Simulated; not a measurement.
# TaTi3: what a guessed cell relaxes into, part 3 of 4

Where does this trial cell of TaTi3 go when cell and atoms are let free?

DFT PBE, scalar-relativistic, plane waves, PAW. Earlier steps stand in the parts before.

## 4. Another rough relaxation

The end of the coarse run is made exact in the group found at a tolerance of 0.06 Å and reduced to its primitive cell.

input.yaml

```yaml
crystal:
  lattice:
    - [5.5530112662, 0.0, 0.0]
    - [-2.7765056331, 4.8090488241, 0.0]
    - [0.0, 0.0, 2.6541332876]
  atoms:
    - { symbol: Ti, position: [0.5, 0.0, 0.0] }
    - { symbol: Ti, position: [0.0, 0.5, 0.0] }
    - { symbol: Ti, position: [0.5, 0.5, 0.0] }
    - { symbol: Ta, position: [0.0, 0.0, 0.5] }
basis:
  ecutwfc: 420
kpoints:
  mp_grid: { grid: [6, 6, 6] }
hamiltonian:
  xc: pbe
scf:
  occupations: { method: gaussian, width: 0.1 }
  lower_state_search: "off"
output:
  forces: true
  stress: true
  eigenvalues: true
relax:
  adjacent_minimum: "off"
  f_tol: 0.04
  max_steps: 70
  cell: { stress_tol: 0.4 }
```

Launch:

```bash
dft run input.yaml --threads 1 --pin off --max-ram 2560MiB --backend cpu --events-out ev --progress --plain --runs-dir out
```

Log, cut to the lines that bear on the results:

```text
[...]
relax step   5: F+E_penalty+E_count = -17430.51606366 eV  Δ(F+E_penalty+E_count) = +1.008e-4 eV  max|allowed force component| = 2.051e-29 eV/Å  Δτ_max = 0.0000 Å  P = +0.074 GPa  Ω = 70.286 Å³  stress off target by 2.02e-1 GPa  SCF on the basis re-selected at this cell (its energy is not [...]
SCF converged after 7 iterations
Free energy (F): -17430.516064 eV
[...]
E sigma→0 (E₀):  -17430.498260 eV
[...]
  cell:  # Å, volume = 70.2860 Å³
    - [5.554630414556829, 3.230295333239886e-35, 0.0]
    - [-2.7773152072784146, 4.810451047639901, 0.0]
    - [0.0, 0.0, 2.630435536778878]
  atoms:
    - { symbol: Ti, position: [0.5, -1.0846344998509526e-35, 0.0] }
    - { symbol: Ti, position: [0.0, 0.5, 0.0] }
    - { symbol: Ti, position: [0.5, 0.5, 0.0] }
    - { symbol: Ta, position: [6.739921477203249e-35, 1.9189687305055308e-35, 0.5000000000000001] }
```

Run time: 36 s. Hardware: 1 thread of AMD EPYC, shared host; peak memory 0.43 GiB.

## 5. Spin check on a coarse mesh

input.yaml

```yaml
crystal:
  lattice:
    - [5.5546304146, 0.0, 0.0]
    - [-2.7773152073, 4.8104510476, 0.0]
    - [0.0, 0.0, 2.6304355368]
  atoms:
    - { symbol: Ti, position: [0.5, 0.0, 0.0], spin: 1.0 }
    - { symbol: Ti, position: [0.0, 0.5, 0.0], spin: 1.0 }
    - { symbol: Ti, position: [0.5, 0.5, 0.0], spin: 1.0 }
    - { symbol: Ta, position: [0.0, 0.0, 0.5] }
basis:
  ecutwfc: 420
kpoints:
  mp_grid: { grid: [6, 6, 6] }
hamiltonian:
  xc: pbe
scf:
  occupations: { method: gaussian, width: 0.1 }
  lower_state_search: "off"
output:
  forces: true
  stress: true
  eigenvalues: true
  populations: true
magnetization:
  spin_polarized: true
```

Launch:

```bash
dft run input.yaml --threads 1 --pin off --max-ram 2560MiB --backend cpu --events-out ev --progress --plain --runs-dir out
```

Log:

```text
Warning: RAYON_NUM_THREADS=1 ignored (pool sized by the plan → 1); use --threads N
Engine: dft, x86_64-unknown-linux-gnu
Pseudopotentials: kind: paw
Pseudopotential: Ti, paw, valence charge 12, recommended cutoff 420 eV (normal), Ti.paw
Pseudopotential: Ta, paw, valence charge 13, recommended cutoff 420 eV (normal), Ta.paw
Functional definition: PBE
  parameter kappa = 0.804
  parameter beta = 0.06672455060314922
  exchange = pbe_x(kappa = kappa, mu = beta*pi^2/3)
  correlation = pbe_c(beta = beta)
Crystal: 4 atoms, lattice volume = 70.286 Å³
Basis set: ecut = 420 eV, 1377 PW (Γ), exchange–correlation on 80×80×36 points (8 copies of the dense FFT grid, shifted against one another)
Bands: 32, of which v1, the nominal top of the filled ones, is band 25 counted from 1 (24 counted from 0)
Symmetry: 24 space group operations
Space group: P6/mmm (ITA 191), of the structure as read, at distance tolerance 4.1e-5 Å
Magnetic group: BNS 191.233 (UNI 1463), of the structure as read, at distance tolerance 4.1e-5 Å
k-points: 28 of 216
Non-local potential: Ti, projectors of the file, l = 0: 3, l = 1: 2, l = 2: 3, l = 3: 1
Non-local potential: Ta, projectors of the file, l = 0: 3, l = 1: 2, l = 2: 2, l = 3: 1
PAW form: soft (Blöchl's): semilocal exchange-correlation on the pseudo side does not see the compensation charge
PAW one-centre angular grid: Ti, 590 points (default); XC on 64 Gauss nodes
PAW one-centre angular grid: Ta, 590 points (default); XC on 64 Gauss nodes
Initial density: superposition of atomic densities (chi_scale 0.1, normalization cell)
Starting moments: Σ|m| = 3 μB on 3 of 4 sites
Initial wavefunctions: pseudopotential atomic-orbital guess
Functional: x = pbe(κ = 0.804, μ = 0.2195149727645171), c = pbe(β = 0.06672455060314922)
iter 1 solved again at ethr=2.94e-3 eV; its pass at ethr=3.10e-3 eV (dr2=1.44e0 eV) is discarded
SCF iter   1: F=—  HF=-17430.681091 eV  |F-HF|=—  |Δ(HF+E_count)|=         —  Δρ=5.24e-2 (↑5.24e-2 ↓2.44e-2)  dr2=1.45e0  dr2_m=7.62e-1  M=1.772 μB ∫|m|=1.804 μB  β_m=0.30  ethr=2.94e-3  ⟨swp⟩=1.0  Hψ=8434  notcnv=0
preconditioner: auto → Kerker (q_TF=auto, 2.569 Å⁻¹)  [metal: Δε(μ)=0.006 eV  Ē_g=3.442 eV  σ=0.100 eV  W_gap=0.03  n_scr=14 (ndim 8)  ℏωp=18.3 eV  f_vac=0.000  D(μ)=6.79/eV (n_scr^D=74)]
spin=Collinear: Kerker preconditioning applied to the charge; magnetization (m = ρ↑ − ρ↓) channel mixes plain (no charge-response kernel on spin).
SCF iter   2: F=—  HF=-17430.527435 eV  |F-HF|=—  |Δ(HF+E_count)|=   1.54e-1  Δρ=3.53e-2 (↑3.53e-2 ↓2.06e-2)  dr2=6.81e-1  dr2_m=4.00e-1  M=1.720 μB ∫|m|=1.753 μB  β_m=0.30  ethr=2.94e-3  ⟨swp⟩=2.1  Hψ=2251  notcnv=0
SCF iter   3: F=—  HF=-17430.409478 eV  |F-HF|=—  |Δ(HF+E_count)|=   1.18e-1  Δρ=1.90e-2 (↑1.75e-2 ↓1.90e-2)  dr2=5.35e-2  dr2_m=2.00e-1  M=1.700 μB ∫|m|=1.737 μB  β_m=0.30  ethr=1.39e-3  ⟨swp⟩=3.4  Hψ=3403  notcnv=0
SCF iter   4: F=—  HF=-17430.446211 eV  |F-HF|=—  |Δ(HF+E_count)|=   3.67e-2  Δρ=1.41e-2 (↑1.33e-2 ↓1.41e-2)  dr2=1.16e-2  dr2_m=1.18e-1  M=1.631 μB ∫|m|=1.672 μB  β_m=0.30  ethr=1.09e-4  ⟨swp⟩=2.0  Hψ=2875  notcnv=0  defer=43
SCF iter   5: F=—  HF=-17430.468527 eV  |F-HF|=—  |Δ(HF+E_count)|=   2.23e-2  Δρ=1.12e-2 (↑9.57e-3 ↓1.12e-2)  dr2=2.49e-3  dr2_m=6.87e-2  M=1.586 μB ∫|m|=1.626 μB  β_m=0.30  ethr=2.38e-5  ⟨swp⟩=2.4  Hψ=2529  notcnv=0  defer=44
SCF iter   6: F=—  HF=-17430.481419 eV  |F-HF|=—  |Δ(HF+E_count)|=   1.29e-2  Δρ=8.14e-3 (↑8.02e-3 ↓8.14e-3)  dr2=1.35e-4  dr2_m=4.20e-2  M=1.537 μB ∫|m|=1.578 μB  β_m=0.30  ethr=5.09e-6  ⟨swp⟩=2.2  Hψ=3219  notcnv=0  defer=44
SCF iter   7: F=—  HF=-17430.489199 eV  |F-HF|=—  |Δ(HF+E_count)|=   7.78e-3  Δρ=6.31e-3 (↑6.31e-3 ↓6.30e-3)  dr2=2.09e-5  dr2_m=2.56e-2  M=1.498 μB ∫|m|=1.539 μB  β_m=0.30  ethr=2.75e-7  ⟨swp⟩=2.0  Hψ=3097  notcnv=0  defer=44
Mixer restart at iter 7: flushing history
spin-set hold released at iteration 7 (site moments contracting): the magnetisation degrees of freedom join the quasi-Newton model from the next iteration; the mixer history was flushed
SCF iter   8: F=—  HF=-17430.493943 eV  |F-HF|=—  |Δ(HF+E_count)|=   4.74e-3  Δρ=5.00e-3 (↑5.00e-3 ↓4.93e-3)  dr2=3.17e-5  dr2_m=1.59e-2  M=1.464 μB ∫|m|=1.506 μB  β_m=0.59  ethr=4.26e-8  ⟨swp⟩=2.4  Hψ=3140  notcnv=0  defer=44
[... 26 lines left out ...]
SCF iter  35: F=—  HF=-17430.503348 eV  |F-HF|=—  |Δ(HF+E_count)|=   9.19e-5  Δρ=8.05e-4 (↑8.05e-4 ↓5.39e-4)  dr2=1.69e-4  dr2_m=2.73e-4  M=1.181 μB ∫|m|=1.202 μB  β_m=0.10  ethr=6.14e-9  ⟨swp⟩=2.0  Hψ=2756  notcnv=0  defer=52
SCF iter  36: F=—  HF=-17430.503136 eV  |F-HF|=—  |Δ(HF+E_count)|=   2.12e-4  Δρ=7.68e-4 (↑7.68e-4 ↓5.21e-4)  dr2=1.48e-4  dr2_m=2.52e-4  M=1.203 μB ∫|m|=1.226 μB  β_m=0.00  ethr=6.14e-9  ⟨swp⟩=2.0  Hψ=3089  notcnv=0  defer=52
SCF iter  37: F=—  HF=-17430.502910 eV  |F-HF|=—  |Δ(HF+E_count)|=   2.25e-4  Δρ=7.37e-4 (↑7.37e-4 ↓5.49e-4)  dr2=1.36e-4  dr2_m=2.47e-4  M=1.230 μB ∫|m|=1.255 μB  β_m=0.01  ethr=6.14e-9  ⟨swp⟩=2.3  Hψ=3109  notcnv=0  defer=52
SCF iter  38: F=—  HF=-17430.502535 eV  |F-HF|=—  |Δ(HF+E_count)|=   3.76e-4  Δρ=6.65e-4 (↑4.55e-4 ↓6.65e-4)  dr2=8.93e-5  dr2_m=1.87e-4  M=1.259 μB ∫|m|=1.288 μB  ethr=6.14e-9  ⟨swp⟩=4.8  Hψ=7749  notcnv=0
Mixer restart at iter 38: flushing history
iteration 38: the SCF's residuals had fallen too slowly under its mixing. It goes on by minimising its free energy, and can end on another state than longer mixing would; under `scf.algorithm: density_mixing` no SCF does so, but by `scf.convergence.dm_fallback`
SCF iter  39: F=—  HF=-17430.513008 eV  |F-HF|=—  |Δ(HF+E_count)|=   1.05e-2  Δρ=8.52e-4 (↑7.53e-4 ↓8.52e-4)  dr2=2.82e-5  dr2_m=4.09e-4  M=0.366 μB ∫|m|=0.386 μB  ethr=6.14e-9  ⟨swp⟩=5.8  Hψ=12591  notcnv=0
SCF iter  40: F=—  HF=-17430.516055 eV  |F-HF|=—  |Δ(HF+E_count)|=   3.05e-3  Δρ=7.86e-5 (↑7.86e-5 ↓7.21e-5)  dr2=1.05e-5  dr2_m=2.35e-6  M=0.002 μB ∫|m|=0.007 μB  ethr=6.14e-9  ⟨swp⟩=5.1  Hψ=7826  notcnv=0
SCF iter  41: F=—  HF=-17430.516064 eV  |F-HF|=—  |Δ(HF+E_count)|=   8.99e-6  Δρ=1.55e-5 (↑1.55e-5 ↓1.13e-5)  dr2=4.51e-7  dr2_m=2.52e-8  M=0.002 μB ∫|m|=0.002 μB  ethr=6.14e-9  ⟨swp⟩=3.0  Hψ=5789  notcnv=0
SCF iter  42: F=—  HF=-17430.516064 eV  |F-HF|=—  |Δ(HF+E_count)|=   6.81e-8  Δρ=5.55e-6 (↑3.92e-6 ↓5.55e-6)  dr2=1.64e-8  dr2_m=1.06e-8  M=0.002 μB ∫|m|=0.002 μB  ethr=2.04e-10  ⟨swp⟩=3.0  Hψ=6719  notcnv=0
SCF iter  43: F=—  HF=-17430.516064 eV  |F-HF|=—  |Δ(HF+E_count)|=   4.24e-8  Δρ=1.38e-6 (↑1.38e-6 ↓1.08e-6)  dr2=7.68e-10  dr2_m=8.03e-10  M=0.000 μB ∫|m|=0.000 μB  ethr=3.34e-11  ⟨swp⟩=1.6  Hψ=5247  notcnv=0
```

It took 2.9 min on 1 thread of AMD EPYC, shared host.

Time ran out before the run ended; nothing from it is used below.

[end of part 3 of 4]
